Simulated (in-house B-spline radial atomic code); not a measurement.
# Excited states and polarisability of At³⁹⁺ by several methods

The task here is to estimate one member of a computed series from the others.

The numbers are computed with in-house B-spline radial atomic code version 1 (linear response of a closed shell, each method with its own adiabatic kernel; spin-free one-electron X2C, finite nucleus; B-spline basis; no spin-orbit coupling, no double excitations; only terms of natural parity, (−1)^L, with L up to 3 are computed), except any that are marked as measured or tabulated.

## What is computed

| Item | Value |
| --- | --- |
| element | astatine (Z = 85) |
| charge | +39 |
| configuration | [Kr] 4d10 |
| runs | TDHF; PBE; exchange-only LDA; BLYP; LDA (VWN5) |

The outer shells:

At³⁹⁺
```
[Kr] core
4d [↑↓][↑↓][↑↓][↑↓][↑↓]
```

The first run:

Input settings:

```ini
Z = 85
electrons = 46.0
configuration = [Kr] 4d10
hamiltonian = x2c
method = hf
box_radius = 3.26
rms_radius = 5.539118752509976
intervals = 63
```

Launch:

```sh
$ python run_td.py task.json out
```

task.json lists these runs, among others, and the program works through them in turn.

Steps of the session up to this table: TDHF.

One table of the session follows, with a row left open; its other results are not shown here.

It belongs to the step «TDHF». The states in eV; those that feel the box are left out:

```
   state  full (eV)  Tamm-Dancoff (eV)
4d→4f ³P     264.07             264.19
4d→4f ³F     275.41             275.60
4d→4f ¹F     285.07             285.16
4d→4f ¹P     326.49             333.39
4p→4f ³D     572.68             572.73
4p→4f ¹D     593.01             593.55
4d→5s ³D     602.89             602.92
4d→5s ¹D     605.27             605.29
4d→5p ³P     709.32             709.37
4d→5p ³F     712.28             712.32
4d→5p ¹F     714.20             714.22
4d→5p ¹P     715.87             716.01
4d→5d ³S     831.97             832.04
4d→5d ³D          ?                  ?
```

**Question.** Estimate the row for 4d→5d ³D.

**Answer.** full (eV): 840.52; Tamm-Dancoff (eV): 840.55. In the column «full (eV)» it is the highest.

Cost: 5 timed runs behind this needed 2.5 to 3.4 s of wall time each (median 2.8 s), on one thread of Arm Neoverse N1. The hosts were shared, so the times are rough.
